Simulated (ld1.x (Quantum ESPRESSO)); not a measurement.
# An ultrasoft potential for potassium, from input to tests

Do these settings give a usable potential? It is generated, then checked for transferability, scattering, ghosts and hardness.

Program: ld1.x (Quantum ESPRESSO) 7.5. Reference atom: PBE, scalar-relativistic, spherical and spin-unpolarised. All values are calculated.

## Step 1: The atom and the settings

The settings as typed:

| Quantity | Value |
| --- | --- |
| element | potassium (K, Z = 19) |
| type | ultrasoft |
| frozen core | [Ne] |
| valence charge | 9 |
| reference configuration | 3s2 3p6 4s1 4p0 |
| partial waves | 3s (bound): rcut 1.75, rcutus 2.25 bohr; 4s (bound): rcut 1.75, rcutus 2.25 bohr; 3p (bound): rcut 2.65, rcutus 3.10 bohr; 4p (bound, empty): rcut 2.65, rcutus 3.10 bohr; 4f channel at 0.3 Ry: rcut 2.30, rcutus 2.75 bohr; 4f channel at 3.05 Ry: rcut 2.30, rcutus 2.75 bohr; 3d channel at -0.15 Ry: rc 2.60 bohr |
| local potential | the d channel |
| core correction | Bessel-smoothed model core, default radius (core density twice the valence density) |
| augmentation charge | PSQ, inside the norm-conserving radii |

## Step 2: The generation run

File K.in:

```
 &input
   title='K', zed=19., rel=1, dft='PBE', iswitch=3,
   config='[Ar] 3d-2 4s1 4p0 4f-2',
   nld=4, rlderiv=3.35, eminld=-5.0, emaxld=5.0, deld=0.02
 /
 &inputp
   pseudotype=3, tm=.true., lloc=2,
   nlcc=.true., new_core_ps=.true.,
   which_augfun='PSQ', rmatch_augfun_nc=.true.,
   file_pseudopw='K.UPF', file_wfcaegen='ae.wfc', file_wfcncgen='nc.wfc', file_beta='beta', file_chi='chi', file_wfcusgen='us.wfc'
 /
7
3S  1  0   2.00   0.00  1.75  2.25  0.0
4S  2  0   1.00   0.00  1.75  2.25  0.0
3P  2  1   6.00   0.00  2.65  3.10  0.0
4P  3  1   0.00   0.00  2.65  3.10  0.0
4F  4  3  -2.00   0.30  2.30  2.75  0.0
4F  4  3  -2.00   3.05  2.30  2.75  0.0
3D  3  2  -2.00  -0.15  2.60  2.60  0.0
 &test
   configts(1)='3s2 3p6 4s1 4p0'
 /
```

Command:

```
$ ld1.x < K.in > K.out
```

The output, K.out (without the banner and most projector matrices):

```text
     Program LD1 v.7.5
     --------------------------- All-electron run ----------------------------

     K
     scalar relativistic calculation

     atomic number is 19.00
     dft =PBE   lsd =0 sic =0 latt =0  beta=0.20 tr2=1.0E-14
     Exchange-correlation= PBE
                           (   1   4   3   4   0   0   0)
     mesh =1165 r(mesh) = 100.03909 a.u. xmin = -7.00 dx = 0.01250
     1 Ry =  13.60569312 eV, c = 137.03599908

     n l     nl                  e(Ry)          e(Ha)          e(eV)
     1 0     1S 1( 2.00)      -258.8808      -129.4404     -3522.2524
     2 0     2S 1( 2.00)       -25.9748       -12.9874      -353.4056
     2 1     2P 1( 6.00)       -20.5884       -10.2942      -280.1191
     3 0     3S 1( 2.00)        -2.5976        -1.2988       -35.3428
     3 1     3P 1( 6.00)        -1.3828        -0.6914       -18.8133
     4 0     4S 1( 1.00)        -0.1704        -0.0852        -2.3190
     4 1     4P 1( 0.00)        -0.0591        -0.0296        -0.8045

     final scf error:  5.6E-15 reached in  24 iterations

     Etot =   -1204.175386 Ry,    -602.087693 Ha,  -16383.640768 eV

     Ekin =    1211.394882 Ry,     605.697441 Ha,   16481.867017 eV
     Encl =   -2865.721864 Ry,   -1432.860932 Ha,  -38990.132255 eV
     Eh   =     516.863059 Ry,     258.431529 Ha,    7032.280166 eV
     Exc  =     -66.711463 Ry,     -33.355732 Ha,    -907.655696 eV

     normalization and overlap integrals

     s(1S/1S) =  1.000000  <r> =   0.0811  <r2> =    0.0088  r(max) =   0.0533
     s(2S/2S) =  1.000000  <r> =   0.3876  <r2> =    0.1781  r(max) =   0.3184
     s(2P/2P) =  1.000000  <r> =   0.3506  <r2> =    0.1524  r(max) =   0.2640
     s(3S/3S) =  1.000000  <r> =   1.2687  <r2> =    1.8646  r(max) =   1.0839
     s(3P/3P) =  1.000000  <r> =   1.4349  <r2> =    2.4503  r(max) =   1.1538
     s(4S/4S) =  1.000000  <r> =   5.0068  <r2> =   29.0044  r(max) =   4.1810
     s(4P/4P) =  1.000000  <r> =   7.1301  <r2> =   59.2675  r(max) =   5.7148

     ------------------------ End of All-electron run ------------------------

     --------------------- Generating US pseudopotential ---------------------

      Generating local pot.: lloc=2, matching radius rcloc =   2.6000

      Computing core charge for nlcc:

       r > 0.66 : true rho core
      Core charge pseudized with two Bessel functions
      Integrated core pseudo-charge :   5.67
      Wfc-us  3S rcutus= 2.238  Estimated cut-off energy=    10.90 Ry
      Wfc-us  4S rcutus= 2.238  Estimated cut-off energy=    22.44 Ry
      Wfc-us  3P rcutus= 3.097  Estimated cut-off energy=     9.07 Ry
      Wfc-us  4P rcutus= 3.097  Estimated cut-off energy=    17.25 Ry
      Wfc-us  4F rcutus= 2.733  Estimated cut-off energy=    18.66 Ry
      Wfc-us  4F rcutus= 2.733  Estimated cut-off energy=    22.71 Ry

     Q pseudized with Bessel functions
     Expected ecutrho=     143.9075 due to l1=  0   l2=  3

     ------------------- End of pseudopotential generation -------------------

     [... the all-electron block is printed once more ...]


     Computing logarithmic derivative in   3.35963
     Computing logarithmic derivative in   3.35963
     Computing the partial wave expansion
     R is outside the sphere for l=    0 j= 0.00
     R is outside the sphere for l=    0 j= 0.00
     R is outside the sphere for l=    1 j= 0.00
     R is outside the sphere for l=    1 j= 0.00
       no projector for channel:   2
     R is outside the sphere for l=    3 j= 0.00
     R is outside the sphere for l=    3 j= 0.00

     ---------------------- Testing the pseudopotential ----------------------

     K
     scalar relativistic calculation

     atomic number is 19.00   valence charge is  9.00
     dft =PBE   lsd =0 sic =0 latt =0  beta=0.20 tr2=1.0E-14
     mesh =1165 r(mesh) = 100.03909 xmin = -7.00 dx = 0.01250

     n l     nl             e AE (Ry)        e PS (Ry)    De AE-PS (Ry)
     1 0     3S   1( 2.00)       -2.59765       -2.59765        0.00000
     2 1     3P   1( 6.00)       -1.38276       -1.38276        0.00000
     2 0     4S   1( 1.00)       -0.17044       -0.17044       -0.00000
     3 1     4P   1( 0.00)       -0.05913       -0.05913       -0.00000

     eps = 1.2E-15  iter =  6

     Etot =   -1204.175386 Ry,    -602.087693 Ha,  -16383.640768 eV
     Etotps =   -74.901815 Ry,     -37.450908 Ha,   -1019.091109 eV

     Ekin =       7.036165 Ry,       3.518082 Ha,      95.731898 eV
     Encl =    -124.819788 Ry,     -62.409894 Ha,   -1698.259731 eV
     Ehrt =      46.231845 Ry,      23.115922 Ha,     629.016290 eV
     Ecxc =     -27.256413 Ry,     -13.628206 Ha,    -370.842389 eV
     (Ecc =     -17.151194 Ry,      -8.575597 Ha,    -233.353889 eV)
     Epseu=      23.906376 Ry,      11.953188 Ha,     325.262822 eV

     ---------------------- End of pseudopotential test ----------------------
```

It took 0.77 s on 1 thread of Neoverse-V2, shared host. This counts the later configuration tests of the new file too.

Partial waves on a coarse radial grid (AE all-electron, PS pseudo):

```csv
r (bohr),4s AE,4s PS,3s AE,3s PS
0.155,0.0585,-0.1477,-0.2564,0.2305
0.310,0.1021,-0.2762,-0.4632,0.4458
0.465,0.0038,-0.3699,-0.0519,0.6322
0.620,-0.1050,-0.4192,0.4263,0.7789
0.775,-0.1731,-0.4220,0.7641,0.8791
0.930,-0.1943,-0.3832,0.9383,0.9304
1.085,-0.1774,-0.3131,0.9834,0.9350
1.240,-0.1351,-0.2246,0.9445,0.8988
1.395,-0.0782,-0.1303,0.8596,0.8310
1.550,-0.0147,-0.0401,0.7548,0.7421
1.705,0.0498,0.0405,0.6465,0.6432
1.860,0.1120,0.1100,0.5439,0.5439
2.015,0.1699,0.1698,0.4515,0.4518
2.170,0.2225,0.2225,0.3710,0.3710
2.325,0.2694,0.2694,0.3025,0.3025
2.480,0.3105,0.3105,0.2452,0.2452
2.635,0.3462,0.3462,0.1978,0.1978
2.790,0.3765,0.3765,0.1590,0.1590
2.945,0.4020,0.4020,0.1273,0.1273
3.100,0.4230,0.4230,0.1016,0.1016
3.255,0.4400,0.4400,0.0810,0.0810
3.410,0.4534,0.4534,0.0644,0.0644
3.565,0.4637,0.4637,0.0511,0.0511
3.720,0.4714,0.4714,0.0406,0.0406
3.875,0.4765,0.4765,0.0321,0.0321
4.030,0.4794,0.4794,0.0254,0.0254
```

## Step 3: Configuration tests

File K.test.in:

```
 &input
   title='K', zed=19., rel=1, dft='PBE', iswitch=2,
   config='[Ar] 3d-2 4s1 4p0 4f-2'
 /
 &test
   file_pseudo='K.UPF', nconf=6,
   configts(1)='3s2 3p6 4s1 4p0',
   configts(2)='3s2 3p6 4s0 4p0',
   configts(3)='3s2 3p6 4s0.5 4p0',
   configts(4)='3s2 3p6 4s0 4p1',
   configts(5)='3s2 3p5 4s1 4p0',
   configts(6)='3s1 3p6 4s1 4p0'
 /
```

Command:

```
$ ld1.x < K.test.in > K.test.out
```

K.test.out, the pseudopotential blocks:

```text
     ---------------------- Testing the pseudopotential ----------------------

     K
     scalar relativistic calculation

     atomic number is 19.00   valence charge is  9.00
     dft =PBE   lsd =0 sic =0 latt =0  beta=0.20 tr2=1.0E-14
     mesh =1165 r(mesh) = 100.03909 xmin = -7.00 dx = 0.01250

     n l     nl             e AE (Ry)        e PS (Ry)    De AE-PS (Ry)
     1 0     3S   1( 2.00)       -2.59765       -2.59765        0.00000
     2 1     3P   1( 6.00)       -1.38276       -1.38276        0.00000
     2 0     4S   1( 1.00)       -0.17044       -0.17044       -0.00000
     3 1     4P   1( 0.00)       -0.05913       -0.05913       -0.00000

     eps = 1.3E-15  iter =  6

     Etot =   -1204.175386 Ry,    -602.087693 Ha,  -16383.640768 eV
     Etotps =   -74.901815 Ry,     -37.450908 Ha,   -1019.091109 eV

     Ekin =       7.036165 Ry,       3.518082 Ha,      95.731898 eV
     Encl =    -124.819788 Ry,     -62.409894 Ha,   -1698.259731 eV
     Ehrt =      46.231845 Ry,      23.115922 Ha,     629.016290 eV
     Ecxc =     -27.256413 Ry,     -13.628206 Ha,    -370.842389 eV
     (Ecc =     -17.151194 Ry,      -8.575597 Ha,    -233.353889 eV)
     Epseu=      23.906376 Ry,      11.953188 Ha,     325.262822 eV

     ---------------------- End of pseudopotential test ----------------------
```

5 tests gave no usable energy difference (3s2 3p6 4s0 4p0; 3s2 3p6 4s0.5 4p0; 3s2 3p6 4s0 4p1; 3s2 3p5 4s1 4p0; others); the test run stopped with "negative rho".

## Step 4: Logarithmic derivatives

Taken from the files of the generation run. The phase is arctan(r·u′/u) with u = r·R, unwrapped, with energies in Ry. A pole is an energy at which the radial function vanishes at the test radius. The pseudo phase is shifted by a multiple of π to meet the all-electron one at the reference energy. Levels narrower than the energy grid can be missing from the poles. Left out: p, f, where the overlap operator is not positive , so their phases aren't trusted. The last column is the largest difference on the grid between −1 and +1 Ry.

| channel | radius (bohr) | reference (Ry) | poles AE | poles PS | window around the reference with phases within 0.05 rad (Ry) | largest difference near zero (rad) |
| --- | --- | --- | --- | --- | --- | --- |
| s | 3.36 | -0.17 | -2.58, 1.54 | -2.58, 1.50, 4.58 | below 2.5 | 0.003 |
| d | 3.36 | -0.15 | 0.50, 3.27 | 0.53, 3.93 | below 0.9 | 0.067 |

Phases (rad) along the scan:

```csv
E (Ry),d AE,d PS,s AE,s PS
-5.00,1.439,1.439,1.430,1.430
-4.48,1.432,1.432,1.421,1.421
-3.96,1.423,1.423,1.409,1.409
-3.44,1.413,1.413,1.393,1.393
-2.92,1.400,1.400,1.365,1.365
-2.40,1.383,1.383,-1.752,-1.753
-1.88,1.360,1.360,-1.806,-1.806
-1.36,1.325,1.325,-1.864,-1.864
-0.84,1.262,1.263,-1.974,-1.975
-0.32,1.091,1.091,-2.313,-2.313
0.20,-0.870,-0.835,-3.787,-3.788
0.72,-1.727,-1.689,-4.482,-4.484
1.24,-2.122,-1.966,-4.657,-4.661
1.76,-3.818,-2.912,-4.746,-4.755
2.28,-4.481,-4.267,-4.819,-4.844
2.80,-4.638,-4.539,-4.910,-5.012
3.32,-4.719,-4.642,-5.098,-6.399
3.84,-4.786,-4.703,-5.981,-7.657
4.36,-4.868,-4.752,-7.380,-7.816
4.88,-5.042,-4.801,-7.647,-7.901
```

## Step 5: Cutoff and ghost test in a Bessel basis

This step uses the generator's waves and projectors in a separate script. Basis: spherical Bessel functions vanishing at 20 bohr, q² up to the cutoff; potential fixed at the reference.

No cutoffs are read. The overlap operator is not positive in p, f (lowest eigenvalue -0.903), so the test is not defined there. The ghost test is not conclusive.

## Step 6: Summary of results

| quantity | value |
| --- | --- |
| cutoffs | not determined |
| bound ghosts | not determined |
| configuration tests | no usable energy difference |
| largest phase difference near zero energy, channels read | 0.067 rad |
| lowest eigenvalue of the overlap (Bessel basis) | -0.903 (p) |
| density cutoff estimated by the generator | 144 Ry |

The overlap operator is not positive definite in p, f, so a plane-wave run would break down once the basis is large enough. The test run broke off, so later configurations gave nothing; no test gave an energy difference. No cutoffs are read. Ghosts could not be judged. Of the channels read, d scatters worst near zero energy, by up to 0.07 rad. All of this concerns the isolated atom, not yet a solid.
